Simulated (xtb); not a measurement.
**GFN1-xTB run of C2H7GeN (SMILES C=[CH][GeH2][NH2])**

Aim: the energy change on altering one bond length of C2H7GeN at GFN1-xTB, from 2 runs. 

Program for the calculation: xtb 6.7.1.

13 further runs of the same task are left out: 13 set aside as unsound or not needed.

### 1 The structure to begin with

C2H7GeN has 11 atoms, charge 0, and is taken as a singlet. As SMILES, `C=[CH][GeH2][NH2]`. Geometry: a GFN2-xTB relaxation, a rough one for these elements and not checked as a minimum. This is one conformer, not always the lowest.

Bond lengths: C1–C2 1.322 Å, C2–Ge3 1.964 Å, Ge3–N4 1.818 Å, C1–H5 1.080 Å, C1–H6 1.080 Å, C2–H7 1.084 Å, Ge3–H8 1.502 Å, Ge3–H9 1.500 Å, N4–H10 1.011 Å, N4–H11 1.011 Å. Some angles: C1–C2–Ge3 123.9°, C2–Ge3–N4 114.6°, C1–C2–H7 119.1°, Ge3–C2–H7 117.0°, C2–C1–H5 122.8°, C2–C1–H6 121.2°, C2–Ge3–H8 111.3°, C2–Ge3–H9 110.4°, N4–Ge3–H8 104.3°, N4–Ge3–H9 105.0°.

### 2 Energy and gradient at GFN1-xTB

Input file .CHRG:

```
0
```

Input file .UHF:

```
0
```

Input file input.xyz:

```xyz
11

C      0.35409     1.65922    -1.14137
C      0.53474     0.99992    -0.00984
Ge    -0.69076    -0.37929     0.66199
N     -0.07274    -2.08262     0.50878
H      1.05226     2.39841    -1.50638
H     -0.51939     1.49099    -1.75304
H      1.42358     1.19740     0.57873
H     -0.95214    -0.20924     2.13094
H     -1.97440    -0.36074    -0.11458
H      0.11676    -2.39497    -0.43400
H      0.72801    -2.31908     1.07878
```

Command:

```sh
xtb input.xyz --json --gfn 1 --grad | tee xtb.out
```

The log of the run, shortened:

```text
* xtb version 6.7.1
[...]
          :  # basis functions                  36          :
[...]
          :  # electrons                        24          :
[...]
          :  Hamiltonian                  GFN1-xTB          :
[...]
          :  net charge                          0          :
          :  unpaired electrons                  0          :
[...]
   *** convergence criteria satisfied after 12 iterations ***
[...]
         ::                     SUMMARY                     ::
         :::::::::::::::::::::::::::::::::::::::::::::::::::::
         :: total energy             -12.831446922310 Eh    ::
         :: gradient norm              0.023603650948 Eh/a0 ::
         :: HOMO-LUMO gap              4.092746815020 eV    ::
         ::.................................................::
         :: SCC energy               -12.998231637253 Eh    ::
         :: -> electrostatic           0.034073384636 Eh    ::
         :: repulsion energy           0.170095337966 Eh    ::
         :: dispersion energy         -0.003310623023 Eh    ::
         :: halogen bond corr.         0.000000000000 Eh    ::
         :: add. restraining           0.000000000000 Eh    ::
         :: total charge               0.000000000000 e     ::
         :::::::::::::::::::::::::::::::::::::::::::::::::::::
[...]
        12        2.0000           -0.4112015             -11.1894 (HOMO)
        13                         -0.2607958              -7.0966 (LUMO)
[...]
     #   Z sym  total        # sym  WBO       # sym  WBO       # sym  WBO
 ---------------------------------------------------------------------------
     1   6 C    3.996 --     2 C    1.929     5 H    0.972     6 H    0.971
     2   6 C    3.967 --     1 C    1.929     3 Ge   0.975     7 H    0.954
     3  32 Ge   4.141 --     4 N    1.149     2 C    0.975     9 H    0.910
                             8 H    0.910
     4   7 N    3.123 --     3 Ge   1.149    10 H    0.928    11 H    0.926
     5   1 H    1.007 --     1 C    0.972
     6   1 H    1.006 --     1 C    0.971
     7   1 H    1.004 --     2 C    0.954
     8   1 H    0.997 --     3 Ge   0.910
     9   1 H    0.996 --     3 Ge   0.910
    10   1 H    0.961 --     4 N    0.928
    11   1 H    0.960 --     4 N    0.926
 ---------------------------------------------------------------------------
[...]
          | TOTAL ENERGY              -12.831446922310 Eh   |
          | GRADIENT NORM               0.023603650948 Eh/α |
          | HOMO-LUMO GAP               4.092746815020 eV   |
           -------------------------------------------------
[...]
```

Standard error:

```text
normal termination of xtb
```

It took 0.054 s on 1 thread of AMD EPYC 7R13 (Zen 3), shared host.

### 3 The distorted shape at the same level

Input file mol.xyz:

```xyz
11

C      0.202484     1.909111    -0.387114
C      0.383134     1.249811     0.744416
Ge    -0.842366    -0.129399     1.416246
N     -0.224346    -1.832729     1.263036
H      0.900654     2.648301    -0.752124
H     -0.670996     1.740881    -0.998784
H      1.271974     1.447291     1.332986
H     -1.103746     0.040651     2.885196
H     -2.126006    -0.110849     0.639676
H      0.116760    -2.394970    -0.434000
H      0.576404    -2.069189     1.833036
```

Command:

```sh
xtb mol.xyz -c 0 --gfn 1 --grad > run.log 2> xtb.err
```

The log of the run, shortened:

```text
* xtb version 6.7.1
[...]
          :  # basis functions                  36          :
[...]
          :  # electrons                        24          :
[...]
          :  Hamiltonian                  GFN1-xTB          :
[...]
          :  net charge                          0          :
          :  unpaired electrons                  0          :
[...]
   *** convergence criteria satisfied after 11 iterations ***
[...]
         ::                     SUMMARY                     ::
         :::::::::::::::::::::::::::::::::::::::::::::::::::::
         :: total energy             -12.708207508610 Eh    ::
         :: gradient norm              0.095668036207 Eh/a0 ::
         :: HOMO-LUMO gap              2.416974206240 eV    ::
         ::.................................................::
         :: SCC energy               -12.856333638655 Eh    ::
         :: -> electrostatic           0.027896856654 Eh    ::
         :: repulsion energy           0.151662990956 Eh    ::
         :: dispersion energy         -0.003536860911 Eh    ::
         :: halogen bond corr.         0.000000000000 Eh    ::
         :: add. restraining           0.000000000000 Eh    ::
         :: total charge              -0.000000000000 e     ::
         :::::::::::::::::::::::::::::::::::::::::::::::::::::
[...]
        12        2.0000           -0.4146360             -11.2828 (HOMO)
        13                         -0.3258138              -8.8658 (LUMO)
[...]
          | TOTAL ENERGY              -12.708207508610 Eh   |
          | GRADIENT NORM               0.095668036207 Eh/α |
          | HOMO-LUMO GAP               2.416974206240 eV   |
           -------------------------------------------------
[...]
```

Standard error:

```text
normal termination of xtb
```

It took 0.078 s on 1 thread of AMD EPYC 7R13 (Zen 3), shared host.

### 4 What came out

At GFN1-xTB:

```
                                                          quantity         value
                                         first shape: total energy  -12.83145 Eh
                                        first shape: dipole moment        2.55 D
                                          first shape: HOMO energy     -11.19 eV
                                          first shape: LUMO energy      -7.10 eV
                                        first shape: HOMO–LUMO gap       4.09 eV
                                    first shape: dispersion energy  -8.69 kJ/mol
                             first shape: largest force on an atom    0.660 eV/Å
                                     distorted shape: total energy  -12.70821 Eh
                                    distorted shape: dipole moment        2.24 D
                                      distorted shape: HOMO energy     -11.28 eV
                                      distorted shape: LUMO energy      -8.87 eV
                                    distorted shape: HOMO–LUMO gap       2.42 eV
                                distorted shape: dispersion energy  -9.29 kJ/mol
                         distorted shape: largest force on an atom    3.678 eV/Å
energy change with the N4–H10 bond stretched from 1.011 to 1.820 Å      3.354 eV
```

**Reading.** With the N4–H10 bond stretched from 1.011 to 1.820 Å the energy rises by 3.35 eV (77 kcal/mol). The first shape isn't relaxed at this level, so the change isn't measured from a minimum. The largest force (first shape) is 0.66 eV/Å: the shape isn't a stationary point for this species at this level.
